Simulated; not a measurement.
# Ge8Mo3W: from a guess to a relaxed structure, part 2 of 3

Where does this trial cell of Ge8Mo3W go when cell and atoms are let free?

DFT PBE, scalar-relativistic, plane waves, PAW. Earlier steps stand in the parts before.

**5. Relaxation on the finer mesh**

The end of the coarse run is made exact in the group found at a tolerance of 0.06 Å and reduced to its primitive cell.

File input.yaml:

```yaml
crystal:
  lattice:
    - [2.358238752, -4.1437191368, 0.0]
    - [2.358238752, 4.1437191368, 0.0]
    - [0.0, 0.0, 9.4470547076]
  atoms:
    - { symbol: Ge, position: [0.6621333113, 0.3378666887, 0.7495515898] }
    - { symbol: Ge, position: [0.161806164, 0.838193836, 0.5] }
    - { symbol: Ge, position: [0.6621333113, 0.3378666887, 0.2504484102] }
    - { symbol: Ge, position: [0.1620545321, 0.8379454679, 0.0] }
    - { symbol: Ge, position: [0.3378666887, 0.6621333113, 0.7495515898] }
    - { symbol: Ge, position: [0.838193836, 0.161806164, 0.5] }
    - { symbol: Ge, position: [0.3378666887, 0.6621333113, 0.2504484102] }
    - { symbol: Ge, position: [0.8379454679, 0.1620545321, 0.0] }
    - { symbol: Mo, position: [0.0, 0.0, 0.7495234135] }
    - { symbol: Mo, position: [0.5, 0.5, 0.5] }
    - { symbol: Mo, position: [0.0, 0.0, 0.2504765865] }
    - { symbol: W, position: [0.5, 0.5, 0.0] }
basis:
  ecutwfc: 420
kpoints:
  mp_grid: { grid: [10, 10, 4] }
hamiltonian:
  xc: pbe
scf:
  occupations: { method: gaussian, width: 0.1 }
output:
  forces: true
  stress: true
  eigenvalues: true
relax:
  adjacent_minimum: "off"
  f_tol: 0.01
  max_steps: 80
  cell: { stress_tol: 0.05 }
```

On the command line:

```
> dft run input.yaml --threads 1 --pin off --max-ram 2560MiB --backend cpu --events-out ev --progress --plain --runs-dir out
```

The log of the run:

```text
Warning: RAYON_NUM_THREADS=1 ignored (pool sized by the plan → 1); use --threads N
Engine: dft, aarch64-unknown-linux-gnu
Pseudopotentials: kind: paw
Pseudopotential: Ge, paw, valence charge 14, recommended cutoff 420 eV (normal), Ge.paw
Pseudopotential: Mo, paw, valence charge 14, recommended cutoff 420 eV (normal), Mo.paw
Pseudopotential: W, paw, valence charge 14, recommended cutoff 420 eV (normal), W.paw
Functional definition: PBE
  parameter kappa = 0.804
  parameter beta = 0.06672455060314922
  exchange = pbe_x(kappa = kappa, mu = beta*pi^2/3)
  correlation = pbe_c(beta = beta)
Crystal: 12 atoms, lattice volume = 184.631 Å³
Basis set: ecut = 420 eV, 3589 PW (Γ), exchange–correlation on 64×64×128 points (8 copies of the dense FFT grid, shifted against one another)
Bands: 101, of which v1, the nominal top of the filled ones, is band 84 counted from 1 (83 counted from 0)
Symmetry: 8 space group operations
Space group: Cmmm (ITA 65), of the structure as read, at distance tolerance 5.7e-5 Å
k-points: 93 of 400
Non-local potential: Ge, projectors of the file, l = 0: 2, l = 1: 2, l = 2: 3, l = 3: 1
Non-local potential: Mo, projectors of the file, l = 0: 3, l = 1: 2, l = 2: 2, l = 3: 1
Non-local potential: W, projectors of the file, l = 0: 3, l = 1: 2, l = 2: 2, l = 3: 1
PAW form: soft (Blöchl's): semilocal exchange-correlation on the pseudo side does not see the compensation charge
PAW one-centre angular grid: Ge, 590 points (default); XC on 64 Gauss nodes
PAW one-centre angular grid: Mo, 590 points (default); XC on 64 Gauss nodes
PAW one-centre angular grid: W, 590 points (default); XC on 64 Gauss nodes
Initial density: superposition of atomic densities (neutral atoms: chi_scale 0, normalization atom), corrected by the library's trained network
Initial wavefunctions: pseudopotential atomic-orbital guess
Functional: x = pbe(κ = 0.804, μ = 0.2195149727645171), c = pbe(β = 0.06672455060314922)
SCF iter   1: F=—  HF=-59613.808750 eV  |F-HF|=—  |Δ(HF+E_count)|=         —  Δρ=3.56e-3  dr2=7.70e-2  ethr=1.77e-3  ⟨swp⟩=5.5  Hψ=37928  notcnv=0  defer=37
preconditioner: auto → Kerker (q_TF=auto, 2.686 Å⁻¹)  [metal: Δε(μ)=0.037 eV  Ē_g=19.128 eV  σ=0.100 eV  W_gap=0.21  n_scr=56 (ndim 8)  ℏωp=31.9 eV  f_vac=0.000  D(μ)=3.11/eV (n_scr^D=22)]
SCF iter   2: F=—  HF=-59613.807536 eV  |F-HF|=—  |Δ(HF+E_count)|=   1.21e-3  Δρ=2.07e-3  dr2=3.58e-2  ethr=4.59e-5  ⟨swp⟩=1.0  Hψ=10881  notcnv=0  defer=49
SCF iter   3: F=—  HF=-59613.805814 eV  |F-HF|=—  |Δ(HF+E_count)|=   1.72e-3  Δρ=4.48e-4  dr2=2.43e-3  ethr=2.13e-5  ⟨swp⟩=2.0  Hψ=9249  notcnv=0  defer=49
SCF iter   4: F=—  HF=-59613.805472 eV  |F-HF|=—  |Δ(HF+E_count)|=   3.42e-4  Δρ=2.24e-4  dr2=4.49e-4  ethr=1.45e-6  ⟨swp⟩=2.0  Hψ=14504  notcnv=0  defer=49
SCF iter   5: F=—  HF=-59613.805403 eV  |F-HF|=—  |Δ(HF+E_count)|=   6.96e-5  Δρ=1.04e-4  dr2=3.67e-5  ethr=2.68e-7  ⟨swp⟩=2.0  Hψ=14829  notcnv=0  defer=49
SCF iter   6: F=—  HF=-59613.805775 eV  |F-HF|=—  |Δ(HF+E_count)|=   3.72e-4  Δρ=2.21e-5  dr2=1.25e-6  ethr=2.19e-8  ⟨swp⟩=2.0  Hψ=10541  notcnv=0  defer=49
SCF iter   7: F=-59613.805775 eV  HF=-59613.805775 eV  |F-HF|=5.75e-8  |Δ(HF+E_count)|=   1.14e-7  Δρ=5.28e-6  dr2=7.70e-8  ethr=5.95e-11  ⟨swp⟩=7.4  Hψ=43579  notcnv=0
SCF 1 converged in 7 iterations: F = -59613.805775 eV  dr2 = 7.70e-8
relax step   1: F+E_penalty+E_count = -59613.80577507 eV  Δ(F+E_penalty+E_count) = +0.000e0 eV  max|allowed force component| = 2.460e-2 eV/Å  Δτ_max = 0.0000 Å  P = +0.045 GPa  Ω = 184.631 Å³  (7 SCF iters, dr2 threshold 1.00e-7 eV, accepted)
Crystal: 12 atoms, lattice volume = 184.787 Å³
Basis set: ecut = 420 eV, 3597 PW (Γ), exchange–correlation on 64×64×128 points (8 copies of the dense FFT grid, shifted against one another)
Initial density: handed on by an earlier stage of this run
Initial wavefunctions: those handed on with the density
iter 1 solved again at ethr=3.74e-7 eV; its pass at ethr=3.10e-3 eV (dr2=6.29e-4 eV) is discarded
SCF iter   1: F=—  HF=-59613.805573 eV  |F-HF|=—  |Δ(HF+E_count)|=         —  Δρ=3.95e-4  dr2=6.67e-4  ethr=3.74e-7  ⟨swp⟩=2.0  Hψ=37575  notcnv=0
preconditioner: auto → Kerker (q_TF=auto, 2.685 Å⁻¹)  [metal: Δε(μ)=0.032 eV  Ē_g=19.141 eV  σ=0.100 eV  W_gap=0.18  n_scr=56 (ndim 8)  ℏωp=31.9 eV  f_vac=0.000  D(μ)=3.14/eV (n_scr^D=22)]
SCF iter   2: F=—  HF=-59613.805539 eV  |F-HF|=—  |Δ(HF+E_count)|=   3.39e-5  Δρ=2.36e-4  dr2=3.35e-4  ethr=3.74e-7  ⟨swp⟩=1.0  Hψ=9393  notcnv=0
SCF iter   3: F=—  HF=-59613.805496 eV  |F-HF|=—  |Δ(HF+E_count)|=   4.31e-5  Δρ=4.38e-5  dr2=2.15e-5  ethr=1.99e-7  ⟨swp⟩=1.4  Hψ=9494  notcnv=0
SCF iter   4: F=—  HF=-59613.805858 eV  |F-HF|=—  |Δ(HF+E_count)|=   3.62e-4  Δρ=2.37e-5  dr2=2.96e-6  ethr=1.28e-8  ⟨swp⟩=2.0  Hψ=14703  notcnv=0
SCF iter   5: F=—  HF=-59613.805856 eV  |F-HF|=—  |Δ(HF+E_count)|=   1.05e-6  Δρ=1.10e-5  dr2=5.41e-7  ethr=1.76e-9  ⟨swp⟩=2.0  Hψ=14604  notcnv=0
SCF iter   6: F=-59613.805856 eV  HF=-59613.805856 eV  |F-HF|=7.39e-9  |Δ(HF+E_count)|=   5.91e-8  Δρ=2.69e-6  dr2=1.31e-8  ethr=1.71e-10  ⟨swp⟩=4.4  Hψ=28127  notcnv=0
SCF 2 converged in 6 iterations: F = -59613.805856 eV  dr2 = 1.31e-8
relax step   2: F+E_penalty+E_count = -59613.80585641 eV  Δ(F+E_penalty+E_count) = -8.135e-5 eV  max|allowed force component| = 3.279e-2 eV/Å  Δτ_max = 0.0034 Å  P = -0.065 GPa  Ω = 184.787 Å³  energy of the carried Pulay correction = -4.479e-5 eV  (6 SCF iters, dr2 threshold 2.88e-7 eV, accepted)
Crystal: 12 atoms, lattice volume = 184.701 Å³
iter 1 solved again at ethr=1.01e-7 eV; its pass at ethr=3.10e-3 eV (dr2=1.69e-4 eV) is discarded
SCF iter   1: F=—  HF=-59613.805992 eV  |F-HF|=—  |Δ(HF+E_count)|=         —  Δρ=1.88e-4  dr2=1.75e-4  ethr=1.01e-7  ⟨swp⟩=2.0  Hψ=36932  notcnv=0
preconditioner: auto → Kerker (q_TF=auto, 2.686 Å⁻¹)  [metal: Δε(μ)=0.033 eV  Ē_g=19.143 eV  σ=0.100 eV  W_gap=0.19  n_scr=56 (ndim 8)  ℏωp=31.9 eV  f_vac=0.000  D(μ)=3.17/eV (n_scr^D=22)]
SCF iter   2: F=—  HF=-59613.806123 eV  |F-HF|=—  |Δ(HF+E_count)|=   1.30e-4  Δρ=1.14e-4  dr2=9.12e-5  ethr=1.01e-7  ⟨swp⟩=1.0  Hψ=9393  notcnv=0
SCF iter   3: F=—  HF=-59613.806112 eV  |F-HF|=—  |Δ(HF+E_count)|=   1.02e-5  Δρ=2.38e-5  dr2=5.88e-6  ethr=5.43e-8  ⟨swp⟩=1.5  Hψ=9559  notcnv=0
SCF iter   4: F=—  HF=-59613.806112 eV  |F-HF|=—  |Δ(HF+E_count)|=   7.22e-7  Δρ=1.31e-5  dr2=9.41e-7  ethr=3.50e-9  ⟨swp⟩=2.0  Hψ=14657  notcnv=0
iter 5 did not close the SCF: its close was put off for the readings that it lacked (scf_convergence_deferred on its scf_iter line)
SCF iter   5: F=-59613.806111 eV  HF=-59613.806111 eV  |F-HF|=8.44e-8  |Δ(HF+E_count)|=   2.63e-7  Δρ=5.78e-6  dr2=1.21e-7  ethr=5.60e-10  ⟨swp⟩=2.0  Hψ=15455  notcnv=0
SCF iter   6: F=-59613.806111 eV  HF=-59613.806111 eV  |F-HF|=2.01e-9  |Δ(HF+E_count)|=   1.21e-8  Δρ=1.30e-6  dr2=3.49e-9  ethr=7.18e-11  ⟨swp⟩=2.4  Hψ=27463  notcnv=0
SCF 3 converged in 6 iterations: F = -59613.806111 eV  dr2 = 3.49e-9
relax step   3: F+E_penalty+E_count = -59613.80611140 eV  Δ(F+E_penalty+E_count) = -2.550e-4 eV  max|allowed force component| = 1.699e-3 eV/Å  Δτ_max = 0.0019 Å  P = +0.001 GPa  Ω = 184.701 Å³  energy of the carried Pulay correction = -2.025e-5 eV  (6 SCF iters, dr2 threshold 2.01e-7 eV, accepted)
Initial wavefunctions: pseudopotential atomic-orbital guess (no wavefunctions were taken with the density)
iter 1 solved again at ethr=6.82e-9 eV; its pass at ethr=3.10e-3 eV (dr2=1.15e-5 eV) is discarded
SCF iter   1: F=—  HF=-59613.805724 eV  |F-HF|=—  |Δ(HF+E_count)|=         —  Δρ=2.28e-4  dr2=1.98e-6  ethr=6.82e-9  ⟨swp⟩=3.1  Hψ=65077  notcnv=0
SCF iter   2: F=—  HF=-59613.806060 eV  |F-HF|=—  |Δ(HF+E_count)|=   3.36e-4  Δρ=1.16e-4  dr2=5.11e-7  ethr=1.18e-9  ⟨swp⟩=1.0  Hψ=9393  notcnv=0
SCF iter   3: F=—  HF=-59613.806124 eV  |F-HF|=—  |Δ(HF+E_count)|=   6.42e-5  Δρ=7.01e-7  dr2=6.37e-10  ethr=3.04e-10  ⟨swp⟩=1.0  Hψ=9393  notcnv=0
SCF iter   4: F=—  HF=-59613.806124 eV  |F-HF|=—  |Δ(HF+E_count)|=  2.47e-10  Δρ=2.52e-7  dr2=2.00e-10  ethr=1.00e-12  ⟨swp⟩=2.0  Hψ=14342  notcnv=0
iter 5 did not close the SCF: its close was put off for the readings that it lacked (scf_convergence_deferred on its scf_iter line)
SCF iter   5: F=-59613.806124 eV  HF=-59613.806124 eV  |F-HF|=6.55e-11  |Δ(HF+E_count)|=    0.00e0  Δρ=1.43e-7  dr2=9.54e-11  ethr=1.00e-12  ⟨swp⟩=1.0  Hψ=9393  notcnv=0
iter 6 did not close the SCF: its close was put off for the readings that it lacked (scf_convergence_deferred on its scf_iter line)
SCF iter   6: F=-59613.806124 eV  HF=-59613.806124 eV  |F-HF|=0.00e0  |Δ(HF+E_count)|=  2.91e-11  Δρ=3.83e-8  dr2=5.27e-12  ethr=1.00e-12  ⟨swp⟩=1.0  Hψ=9393  notcnv=0
iter 7 did not close the SCF: its close was put off for the readings that it lacked (scf_convergence_deferred on its scf_iter line)
SCF iter   7: F=-59613.806124 eV  HF=-59613.806124 eV  |F-HF|=2.18e-11  |Δ(HF+E_count)|=    0.00e0  Δρ=2.02e-8  dr2=1.34e-12  ethr=1.00e-12  ⟨swp⟩=1.0  Hψ=9393  notcnv=0
iter 8 did not close the SCF: its close was put off for the readings that it lacked (scf_convergence_deferred on its scf_iter line)
SCF iter   8: F=-59613.806124 eV  HF=-59613.806124 eV  |F-HF|=2.18e-11  |Δ(HF+E_count)|=    0.00e0  Δρ=5.59e-9  dr2=1.60e-13  ethr=1.00e-12  ⟨swp⟩=1.0  Hψ=9393  notcnv=0
SCF iter   9: F=-59613.806124 eV  HF=-59613.806124 eV  |F-HF|=1.46e-11  |Δ(HF+E_count)|=  1.46e-11  Δρ=1.79e-9  dr2=6.04e-15  ethr=1.00e-12  ⟨swp⟩=1.1  Hψ=19435  notcnv=0
SCF 4 converged in 9 iterations: F = -59613.806124 eV  dr2 = 6.04e-15
relax step   4: F+E_penalty+E_count = -59613.80612398 eV  Δ(F+E_penalty+E_count) = -1.258e-5 eV  max|allowed force component| = 1.695e-3 eV/Å  Δτ_max = 0.0000 Å  P = +0.001 GPa  Ω = 184.701 Å³  stress off target by 9.01e-3 GPa  SCF on the basis re-selected at this cell (its energy is not comparable with the rows above)  (9 SCF iters)
basis re-selected at this cell: Δ(F+E_penalty+E_count) = -1.258e-5 eV, ΔP = +0.000 GPa vs the last step (what re-selecting the basis moved, of the pressure what is left beyond the Pulay correction that the steps carried, after the strain that the cell walked since its last selection, with what the two solves' SCF thresholds leave and, on support functions, any second-order correction that the steps lacked; it is no measure of the basis error at this ecutwfc). This SCF's stress stands 9.01e-3 GPa from its target on what of the cell is left free (relax.cell.stress_tol is 5.00e-2 GPa) and its largest allowed force component is 1.69e-3 eV/Å (relax.f_tol is 1.00e-2 eV/Å): within both
SCF converged after 9 iterations
Free energy (F): -59613.806124 eV
Harris-Foulkes:  -59613.806124 eV  (|F-HF|=1.46e-11)
Internal energy: -59613.790280 eV  (E = F + TS)
E sigma→0 (E₀):  -59613.798202 eV
Entropy (-TS):   -0.015844 eV (-1.320 meV/atom)
Fermi energy:    16.754771 eV
--- Per-component energies (eV) ---
  E_band       = -788.281083
  E_kinetic    = 2677.736077
  E_local      = -18645.080703  (includes V_loc(G=0)·N_el)
  E_nonlocal   = 3782.198808
  E_hartree    = 7957.315050
  E_xc         = -1429.420456
  E_vxc        = -1453.512922  (∫ρ·V_xc dr)
  E_paw        = -34328.712181  (= ΣΔE_a)
  E_vpaw       = -3064.255186  (= ΣTr[D̂ρ^β])
  E_aug_tail   = 0.002738  (compensation charges beyond the density's cutoff)
  E_ewald      = -19627.829613
  E_smearing   = -0.015844  (= −TS)
  E_closure    = -0.000000  (closes the sum)
  Σ components = -59613.806124   (vs F -59613.806124, Δ=0.00e0)
--- Forces (eV/Å), atoms counted from 1 ---
  atom   1  Ge     0.00000000     0.00046874    -0.00169475
  atom   2  Ge     0.00000000     0.00097602     0.00000000
  atom   3  Ge     0.00000000     0.00046874     0.00169475
  atom   4  Ge     0.00000000     0.00046334     0.00000000
  atom   5  Ge     0.00000000    -0.00046874    -0.00169475
  atom   6  Ge     0.00000000    -0.00097602     0.00000000
  atom   7  Ge     0.00000000    -0.00046874     0.00169475
  atom   8  Ge     0.00000000    -0.00046334     0.00000000
  atom   9  Mo     0.00000000     0.00000000     0.00088574
  atom  10  Mo     0.00000000     0.00000000     0.00000000
  atom  11  Mo     0.00000000     0.00000000    -0.00088574
  atom  12  W     -0.00000000     0.00000000     0.00000000
  max |Σ_I F_I| component: 5.55e-17 eV/Å
--- Stress (GPa, compression-positive) ---
       -0.003760       0.000000       0.000000
        0.000000      -0.000830       0.000000
        0.000000       0.000000       0.009012
  P = ⅓ Tr σ = 0.0015 GPa (0.015 kbar)
--- Band table (eV; the first three rows and the last of 93) ---
  k-point 0: bands = ["-57.1582", "-44.1066", "-44.1017", "-44.0913", "-21.4609", "-21.4575", "-21.4077", "-18.3029", "-18.2996", "-18.2609", "-18.2551", "-18.2060", "-18.2055", "-18.2022", "-18.1969", "-18.1845", "-7.9601", "-7.9573", "-7.9426", "-7.9319", "-7.9236", "-7.9233", "-7.9102", "-7.9085", "-7.9023", "-7.9014", "-7.8995", "-7.8985", "-7.8958", "-7.8940", "-7.8812", "-7.8808", "-7.8800", "-7.8773", "-7.8650", "-7.8607", "-7.8576", "-7.8573", "-7.8553", "-7.8544", "-7.8536", "-7.8409", "-7.8400", "-7.8392", "-7.8359", "-7.8306", "-7.8276", "-7.8275", "-7.8220", "-7.8180", "-7.8179", "-7.8017", "-7.8013", "-7.7937", "-7.7807", "-7.7805", "3.2915", "4.9280", "5.0363", "7.2996", "10.4845", "10.7295", "10.7606", "10.8558", "10.8780", "11.5721", "11.6276", "11.6970", "11.9708", "12.2541", "12.3191", "12.7932", "14.0952", "14.1886", "14.2357", "14.3340", "14.4973", "14.4981", "14.5866", "14.6438", "15.2478", "15.3359", "15.6210", "17.2234", "18.5788", "18.7209", "18.8080", "18.8176", "19.3875", "19.6758", "19.8853", "19.9736", "19.9880", "20.0911", "20.1786", "20.2021", "20.2872", "20.2905", "20.3049", "20.3998", "20.4670"]
  k-point 1: bands = ["-57.1582", "-44.1066", "-44.1017", "-44.0913", "-21.4609", "-21.4575", "-21.4077", "-18.3036", "-18.2998", "-18.2594", "-18.2546", "-18.2062", "-18.2058", "-18.2023", "-18.1972", "-18.1844", "-7.9650", "-7.9565", "-7.9424", "-7.9259", "-7.9222", "-7.9211", "-7.9107", "-7.9090", "-7.9042", "-7.9025", "-7.8996", "-7.8995", "-7.8946", "-7.8926", "-7.8817", "-7.8810", "-7.8792", "-7.8788", "-7.8733", "-7.8630", "-7.8574", "-7.8548", "-7.8513", "-7.8506", "-7.8490", "-7.8442", "-7.8405", "-7.8396", "-7.8345", "-7.8338", "-7.8265", "-7.8251", "-7.8229", "-7.8194", "-7.8176", "-7.8085", "-7.7993", "-7.7905", "-7.7836", "-7.7779", "3.4005", "4.2851", "5.7830", "7.1112", "10.4886", "10.5867", "10.9496", "10.9775", "11.0107", "11.2255", "11.3701", "11.5925", "11.6877", "11.7710", "12.9858", "13.3908", "14.1752", "14.2087", "14.2707", "14.2802", "14.4091", "14.7812", "14.8205", "14.8328", "14.8908", "15.5032", "15.6342", "16.8229", "18.0804", "18.8419", "18.8732", "18.9056", "19.4095", "19.7408", "19.7482", "19.7663", "19.9064", "19.9930", "20.0148", "20.1950", "20.2037", "20.2646", "20.3523", "20.4262", "20.5421"]
  k-point 2: bands = ["-57.1582", "-44.1065", "-44.1017", "-44.0913", "-21.4609", "-21.4575", "-21.4077", "-18.3044", "-18.3001", "-18.2579", "-18.2542", "-18.2070", "-18.2056", "-18.2025", "-18.1974", "-18.1843", "-7.9643", "-7.9635", "-7.9346", "-7.9283", "-7.9176", "-7.9175", "-7.9126", "-7.9088", "-7.9062", "-7.9046", "-7.9006", "-7.8996", "-7.8931", "-7.8907", "-7.8835", "-7.8818", "-7.8812", "-7.8766", "-7.8735", "-7.8697", "-7.8570", "-7.8547", "-7.8487", "-7.8481", "-7.8445", "-7.8422", "-7.8421", "-7.8391", "-7.8372", "-7.8310", "-7.8299", "-7.8271", "-7.8196", "-7.8182", "-7.8175", "-7.8148", "-7.7981", "-7.7920", "-7.7799", "-7.7793", "3.6487", "3.8364", "6.5196", "6.5960", "10.5092", "10.5166", "11.0349", "11.1567", "11.1874", "11.1995", "11.2778", "11.3233", "11.3732", "11.3806", "13.6650", "13.7310", "14.1026", "14.1267", "14.2635", "14.2923", "14.4096", "14.4220", "15.1495", "15.2795", "15.3451", "15.4206", "15.8426", "15.8524", "18.1244", "18.3079", "19.0872", "19.1336", "19.1776", "19.4445", "19.6403", "19.6721", "19.8432", "19.8494", "19.9985", "20.1870", "20.2146", "20.2834", "20.4717", "20.5677", "20.5914"]
  k-point 92: bands = ["-57.1582", "-44.1064", "-44.1016", "-44.0913", "-21.4612", "-21.4573", "-21.4111", "-18.3039", "-18.3005", "-18.2576", "-18.2545", "-18.2138", "-18.2068", "-18.2026", "-18.2022", "-18.1857", "-7.9783", "-7.9675", "-7.9493", "-7.9388", "-7.9377", "-7.9329", "-7.9320", "-7.9305", "-7.9299", "-7.9295", "-7.9229", "-7.9216", "-7.9164", "-7.9164", "-7.9094", "-7.9057", "-7.8982", "-7.8962", "-7.8554", "-7.8550", "-7.8446", "-7.8436", "-7.8361", "-7.8330", "-7.8292", "-7.8285", "-7.8281", "-7.8261", "-7.8146", "-7.8113", "-7.8054", "-7.8054", "-7.7997", "-7.7996", "-7.7972", "-7.7949", "-7.7914", "-7.7896", "-7.7808", "-7.7766", "5.3569", "5.4124", "6.6315", "6.8936", "7.4887", "7.5508", "8.1650", "8.1744", "11.7945", "11.8825", "12.4204", "12.7131", "13.4695", "13.4900", "13.5897", "13.7589", "13.8563", "13.8619", "14.3444", "14.3796", "14.7884", "14.8234", "15.8509", "15.8733", "15.9056", "15.9173", "16.1645", "16.2450", "16.5742", "16.6744", "17.6727", "17.8067", "17.9882", "17.9964", "18.1255", "18.2332", "18.4660", "18.7479", "21.3970", "21.4241", "21.6032", "21.7004", "22.1498", "22.4259", "22.4465"]
--- Relaxed structure (3 steps of the walk, 3 accepted, 1 SCFs on fresh bases) ---
  F+E_penalty+E_count = -59613.80612398 eV   max|allowed force component| = 1.695e-3 eV/Å   (the final SCF, on the basis selected at the relaxed cell)
  cell:  # Å, volume = 184.7013 Å³
    - [2.36074726328715, -4.142833545322102, 0.0]
    - [2.36074726328715, 4.142833545322102, 0.0]
    - [0.0, 0.0, 9.442629156202239]
  atoms:
    - { symbol: Ge, position: [0.6620279095129966, 0.3379720904870034, 0.7495673920924021] }
    - { symbol: Ge, position: [0.16167938113549962, 0.8383206188645004, 0.5] }
    - { symbol: Ge, position: [0.6620279095129966, 0.3379720904870034, 0.2504326079075981] }
    - { symbol: Ge, position: [0.1619296265557117, 0.8380703734442883, -3.8255385974540184e-21] }
    - { symbol: Ge, position: [0.3379720904870034, 0.6620279095129966, 0.7495673920924021] }
    - { symbol: Ge, position: [0.8383206188645004, 0.16167938113549962, 0.5] }
    - { symbol: Ge, position: [0.3379720904870034, 0.6620279095129966, 0.2504326079075981] }
    - { symbol: Ge, position: [0.8380703734442883, 0.1619296265557117, -3.8255385974540184e-21] }
    - { symbol: Mo, position: [4.905928723200617e-21, -4.905928723200629e-21, 0.7496791234463164] }
    - { symbol: Mo, position: [0.5, 0.5, 0.5] }
    - { symbol: Mo, position: [4.905928723200627e-21, -4.905928723200618e-21, 0.2503208765536838] }
    - { symbol: W, position: [0.5, 0.5, -3.8255385974540184e-21] }
```

Wall time 6.6 min (1 thread of Arm Neoverse V2, shared host); peak memory 1.3 GiB.

Relaxation path:

```
step  E - E(step 1) (eV/cell)  largest force component (eV/Å)  pressure (GPa)  volume (Å³)
   1                   0.0000                          0.0246            0.04       184.63
   2                  -0.0001                          0.0328           -0.06       184.79
   3                  -0.0003                          0.0017            0.00       184.70
   4                  -0.0003                          0.0017            0.00       184.70
```

Step 1 is the start. Step 4 repeats the geometry before it on a plane-wave basis chosen anew for that cell, so its energy need not be comparable with the rows above.

Lengths and angles in the start's conventional setting:

|  | before | after | change |
| --- | --- | --- | --- |
| a (Å) | 4.716 | 4.721 | +0.1 % |
| b (Å) | 8.287 | 8.286 | 0.0 % |
| c (Å) | 9.447 | 9.443 | 0.0 % |
| volume (Å³/atom) | 15.39 | 15.39 | 0.0 % |
| shortest distance (Å) | 2.682 | 2.679 | -0.1 % |
| space group (0.01 Å) | Cmmm | Cmmm | same |

The run keeps the 8 symmetry operations of the start, so it could not have lowered the symmetry.

(Continued in part 3 of 3.)
